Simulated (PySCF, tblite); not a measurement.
# C4H15NSi3: geometry, infrared bands and NMR shifts

Aim: predict the infrared bands and NMR shifts of C4H15NSi3 (`C[C@@H]1[SiH2]C[C@@H]1N([SiH3])[SiH3]`).

The runs use tblite 0.8.0 and PySCF 2.14.0, with density-fitted response routines of our own; the level of theory stands in each step. All values are computed, except where a source is named. Atoms count from 0, in the outputs and in this text.

## 1. Starting geometry

23 atoms, charge 0, multiplicity 1; geometry from: force field or distance geometry start.

Bonds of the start (Å): C0–C1 1.50, C1–Si2 1.88, Si2–C3 1.88, C3–C4 1.52, C4–N5 1.42, N5–Si6 1.81, N5–Si7 1.79, C4–C1 1.47, C0–H8 1.13, C0–H9 1.12, C0–H10 1.11, C1–H11 1.13, Si2–H12 1.45, Si2–H13 1.44, C3–H14 1.10, C3–H15 1.08, C4–H16 1.14, Si6–H17 1.46, Si6–H18 1.47, Si6–H19 1.44, Si7–H20 1.48, Si7–H21 1.45, Si7–H22 1.50.

## 2. Relaxing the molecule with GFN2-xTB

Job settings and geometry (Å):

```
{"job": {"kind": "relax", "xc": "GFN2-xTB", "basis": "xTB"}, "charge": 0, "multiplicity": 1}
C      1.800300    -0.777800     1.052700
C      1.312500    -0.811700    -0.360200
Si     2.038500     0.680700    -1.250800
C      0.328500     1.108300    -0.607700
C     -0.042500    -0.363800    -0.709700
N     -1.191100    -0.783900     0.004800
Si    -2.622700    -0.034400    -0.813900
Si    -1.274500    -0.166800     1.685500
H      2.926100    -0.699800     0.996800
H      1.491700     0.147900     1.592300
H      1.584300    -1.697100     1.631000
H      1.651000    -1.751000    -0.881600
H      2.131100     0.531200    -2.692900
H      3.110500     1.371400    -0.572900
H      0.415300     1.440700     0.435400
H     -0.266300     1.753400    -1.235500
H     -0.208000    -0.596800    -1.813900
H     -2.259300     1.360700    -1.055300
H     -3.716600    -0.010500     0.175100
H     -2.963000    -0.733800    -2.031700
H     -1.148200     1.312500     1.713900
H     -0.414000    -0.852400     2.626000
H     -2.688300    -0.400200     2.122400
```

Command:

```bash
$ OMP_NUM_THREADS=1 python probes_run.py task.json out
```

This one command runs all jobs of the session in turn.

What it wrote:

```text
step      E/eV     max force
  0    -661.07277    3.823
  1    -661.41625    1.214
  2    -661.55809    1.028
  3    -661.69515    0.934
  4    -661.80451    0.842
  5    -661.87592    0.504
  6    -661.92121    0.531
  7    -661.97508    0.558
  8    -662.02783    0.740
  9    -662.08159    0.617
 10    -662.13175    0.454
 11    -662.18067    0.497
 12    -662.22633    0.506
 13    -662.26717    0.473
 14    -662.29482    0.290
 15    -662.31028    0.261
 16    -662.32370    0.316
 17    -662.33745    0.300
 18    -662.34951    0.214
 19    -662.35876    0.177
 20    -662.36646    0.175
 21    -662.37460    0.231
 22    -662.38327    0.231
 23    -662.39067    0.196
 24    -662.39555    0.149
 25    -662.39886    0.130
 26    -662.40215    0.146
 27    -662.40575    0.149
 28    -662.40860    0.120
 29    -662.41031    0.090
 30    -662.41158    0.082
 31    -662.41303    0.099
 32    -662.41467    0.109
 33    -662.41616    0.084
 34    -662.41751    0.085
 35    -662.41916    0.090
 36    -662.42157    0.133
 37    -662.42460    0.146
 38    -662.42759    0.107
 39    -662.43021    0.105
 40    -662.43304    0.111
 41    -662.43686    0.167
 42    -662.44138    0.175
 43    -662.44582    0.150
 44    -662.45037    0.150
 45    -662.45590    0.172
 46    -662.46295    0.240
 47    -662.47052    0.210
 48    -662.47708    0.158
 49    -662.48107    0.180
 50    -662.48331    0.322
 51    -662.49131    0.208
 52    -662.49748    0.147
 53    -662.51219    0.146
 54    -662.51666    0.243
 55    -662.52207    0.122
 56    -662.52744    0.121
 57    -662.53108    0.122
 58    -662.53464    0.118
 59    -662.53774    0.108
 60    -662.54050    0.111
 61    -662.54310    0.126
 62    -662.54579    0.117
 63    -662.54962    0.102
 64    -662.55137    0.103
 65    -662.55538    0.133
 66    -662.55914    0.137
 67    -662.56314    0.133
 68    -662.56504    0.127
 69    -662.56753    0.095
 70    -662.56952    0.077
 71    -662.57254    0.075
 72    -662.57442    0.073
 73    -662.57611    0.111
 74    -662.57744    0.125
 75    -662.57936    0.116
 76    -662.58167    0.099
 77    -662.58438    0.109
 78    -662.58712    0.099
 79    -662.59007    0.109
 80    -662.59252    0.132
 81    -662.59054    0.207
 82    -662.59670    0.092
 83    -662.59810    0.086
 84    -662.60054    0.104
 85    -662.60219    0.094
 86    -662.60557    0.116
 87    -662.60931    0.131
 88    -662.61325    0.134
 89    -662.61599    0.108
 90    -662.61783    0.096
 91    -662.61766    0.226
 92    -662.62099    0.097
 93    -662.62263    0.078
 94    -662.62561    0.074
 95    -662.62772    0.101
 96    -662.62982    0.102
 97    -662.63170    0.080
 98    -662.63392    0.083
 99    -662.63565    0.096
100    -662.63760    0.117
101    -662.63935    0.109
102    -662.64124    0.100
103    -662.64302    0.133
104    -662.64575    0.131
105    -662.64884    0.097
106    -662.65247    0.097
107    -662.65428    0.096
108    -662.65645    0.094
109    -662.65801    0.091
110    -662.66014    0.124
111    -662.66209    0.134
112    -662.66555    0.135
113    -662.66850    0.090
114    -662.66951    0.082
115    -662.67030    0.059
116    -662.67097    0.046
117    -662.67146    0.043
118    -662.67197    0.055
119    -662.67270    0.052
120    -662.67354    0.054
121    -662.67424    0.052
122    -662.67481    0.049
123    -662.67532    0.052
124    -662.67589    0.046
125    -662.67654    0.060
126    -662.67724    0.052
127    -662.67803    0.060
128    -662.67905    0.075
129    -662.68017    0.055
130    -662.68109    0.057
131    -662.68169    0.056
132    -662.68218    0.048
133    -662.68302    0.048
134    -662.68392    0.053
135    -662.68504    0.058
136    -662.68587    0.051
137    -662.68643    0.040
138    -662.68679    0.030
139    -662.68706    0.037
140    -662.68730    0.037
141    -662.68752    0.030
142    -662.68780    0.028
143    -662.68802    0.030
144    -662.68827    0.036
145    -662.68852    0.036
146    -662.68873    0.028
147    -662.68888    0.021
148    -662.68899    0.020
149    -662.68909    0.018
150    -662.68921    0.020
151    -662.68933    0.033
152    -662.68944    0.034
153    -662.68953    0.023
154    -662.68959    0.014
155    -662.68964    0.012
156    -662.68968    0.020
157    -662.68973    0.020
158    -662.68980    0.016
159    -662.68989    0.017
160    -662.69000    0.023
161    -662.69010    0.025
162    -662.69021    0.023
163    -662.69032    0.020
164    -662.69043    0.019
165    -662.69052    0.022
166    -662.69059    0.020
167    -662.69069    0.018
168    -662.69082    0.024
169    -662.69102    0.039
170    -662.69129    0.048
171    -662.69156    0.039
172    -662.69181    0.025
173    -662.69200    0.022
174    -662.69215    0.023
175    -662.69229    0.025
176    -662.69239    0.021
177    -662.69248    0.018
178    -662.69256    0.016
179    -662.69263    0.021
180    -662.69272    0.024
181    -662.69284    0.024
182    -662.69298    0.028
183    -662.69312    0.026
184    -662.69323    0.022
185    -662.69332    0.022
186    -662.69339    0.017
187    -662.69347    0.020
188    -662.69355    0.027
189    -662.69365    0.035
190    -662.69378    0.034
191    -662.69397    0.034
192    -662.69420    0.027
193    -662.69437    0.029
194    -662.69455    0.030
195    -662.69473    0.032
196    -662.69495    0.034
197    -662.69526    0.043
198    -662.69568    0.047
199    -662.69606    0.029
200    -662.69618    0.038
201    -662.69636    0.031
202    -662.69644    0.020
203    -662.69652    0.015
204    -662.69664    0.018
205    -662.69672    0.019
206    -662.69679    0.016
207    -662.69686    0.015
208    -662.69694    0.014
209    -662.69700    0.017
210    -662.69705    0.015
211    -662.69710    0.012
212    -662.69714    0.012
213    -662.69720    0.012
214    -662.69726    0.013
215    -662.69730    0.014
216    -662.69734    0.015
217    -662.69738    0.014
218    -662.69743    0.012
219    -662.69747    0.009
```

Wall time 8.7 s (1 thread of Intel Xeon at 2.50GHz, shared host); peak memory 0.18 GiB.

Relaxation path: (not every step is listed)

```
step  energy from step 0 (eV)  largest force (eV/Å)
   0                   0.0000                3.8227
   1                  -0.3435                1.2143
   2                  -0.4853                1.0280
   3                  -0.6224                0.9344
   4                  -0.7317                0.8417
   5                  -0.8031                0.5037
   6                  -0.8484                0.5311
   7                  -0.9023                0.5584
   8                  -0.9551                0.7405
  28                  -1.3358                0.1196
  48                  -1.4043                0.1576
  68                  -1.4923                0.1266
  88                  -1.5405                0.1343
 108                  -1.5837                0.0938
 128                  -1.6063                0.0754
 148                  -1.6162                0.0201
 168                  -1.6181                0.0237
 188                  -1.6208                0.0274
 208                  -1.6242                0.0139
 214                  -1.6245                0.0126
 215                  -1.6245                0.0136
 216                  -1.6246                0.0148
 217                  -1.6246                0.0140
 218                  -1.6247                0.0119
 219                  -1.6247                0.0094
```

Close pairs (by a distance rule), those that changed most:

```
  bond  before (Å)  after (Å)  change (Å)
 C1–C4       1.469      1.559      +0.089
N5–Si6       1.811      1.738      -0.074
N5–Si7       1.792      1.734      -0.058
C4–H16       1.141      1.099      -0.042
 C0–H8       1.130      1.089      -0.041
C1–H11       1.126      1.092      -0.034
C1–Si2       1.883      1.915      +0.031
Si2–C3       1.876      1.907      +0.031
```

The final coordinates are the input of the step that follows.

## 3. Infrared spectrum with GFN2-xTB

Job settings and geometry (Å):

```
{"job": {"kind": "ir", "xc": "GFN2-xTB", "basis": "xTB"}, "charge": 0, "multiplicity": 1}
C      1.417569    -1.299354     0.524876
C      1.102103    -0.569275    -0.771941
Si     2.208422     0.960082    -1.092611
C      0.588100     1.704211    -0.415195
C     -0.135228     0.374676    -0.688707
N     -1.199100    -0.026906     0.203630
Si    -2.223962    -1.268007    -0.451591
Si    -1.409623     0.715294     1.756647
H      2.313002    -1.907071     0.404659
H      1.589965    -0.595572     1.335751
H      0.593304    -1.950211     0.813632
H      0.991056    -1.307642    -1.568905
H      2.485300     1.253776    -2.499752
H      3.416196     1.099184    -0.280511
H      0.653517     1.910522     0.649865
H      0.127462     2.566607    -0.891521
H     -0.556086     0.432246    -1.702312
H     -2.866218    -0.742373    -1.663271
H     -3.204812    -1.617767     0.566579
H     -1.431281    -2.447706    -0.820638
H     -0.201271     0.614418     2.587734
H     -2.497028    -0.003671     2.411043
H     -1.766139     2.131521     1.602620
```

What it wrote:

```text
mode    cm-1     km/mol
  1      49.0      1.58
  2      62.2      0.17
  3      85.3      0.22
  4     131.9      1.34
  5     153.9      1.05
  6     203.3      0.25
  7     210.2      0.25
  8     219.3      0.44
  9     259.1      0.11
 10     274.5      1.89
 11     366.4      2.48
 12     394.2      2.70
 13     454.4     16.32
 14     476.3     34.73
 15     558.3      9.25
 16     565.9     32.19
 17     574.7      2.13
 18     581.4     38.15
 19     597.5    122.89
 20     607.5     96.53
 21     655.6    116.44
 22     700.9     87.76
 23     755.2    115.81
 24     760.9     54.11
 25     777.7    371.04
 26     787.8    163.04
 27     794.7     65.20
 28     799.3    249.30
 29     810.5    266.60
 30     816.4    534.00
 31     843.1    107.65
 32     869.6    142.77
 33     984.2    147.99
 34    1001.0      3.54
 35    1020.0     95.14
 36    1038.5    106.92
 37    1116.2     56.58
 38    1127.6     13.48
 39    1153.6     39.34
 40    1190.9     35.13
 41    1204.4    124.50
 42    1284.8      3.85
 43    1313.3      2.89
 44    1360.6     21.41
 45    1410.8      3.60
 46    1468.8      1.74
 47    1499.3      1.88
 48    1507.4      4.41
 49    2179.1    245.65
 50    2195.3    477.21
 51    2204.8    395.67
 52    2216.8    118.88
 53    2259.7    452.94
 54    2273.4    283.72
 55    2285.8     90.10
 56    2315.2    533.51
 57    2856.4     69.31
 58    2945.2     56.97
 59    3000.4     47.45
 60    3007.4     45.27
 61    3015.8     35.66
 62    3019.7     27.06
 63    3032.9     33.54
```

Wall time 4.6 s (1 thread of Intel Xeon at 2.50GHz, shared host); peak memory 0.18 GiB.

The strongest bands and the atoms that carry them (share of the mass-weighted mode):

```
cm⁻¹  km/mol                                   atoms
 778   371.0  H13 18 %, H21 14 %, H12 14 %, H22 11 %
 810   266.6                      H20 40 %, H22 39 %
 816   534.0                      H19 40 %, H17 33 %
2195   477.2                      H17 53 %, H19 37 %
2205   395.7            H22 73 %, H19 11 %, H20 11 %
2260   452.9                                H12 89 %
2273   283.7                                H13 89 %
2315   533.5                      H18 82 %, H21 15 %
```

(Continued in part 2 of 2.)
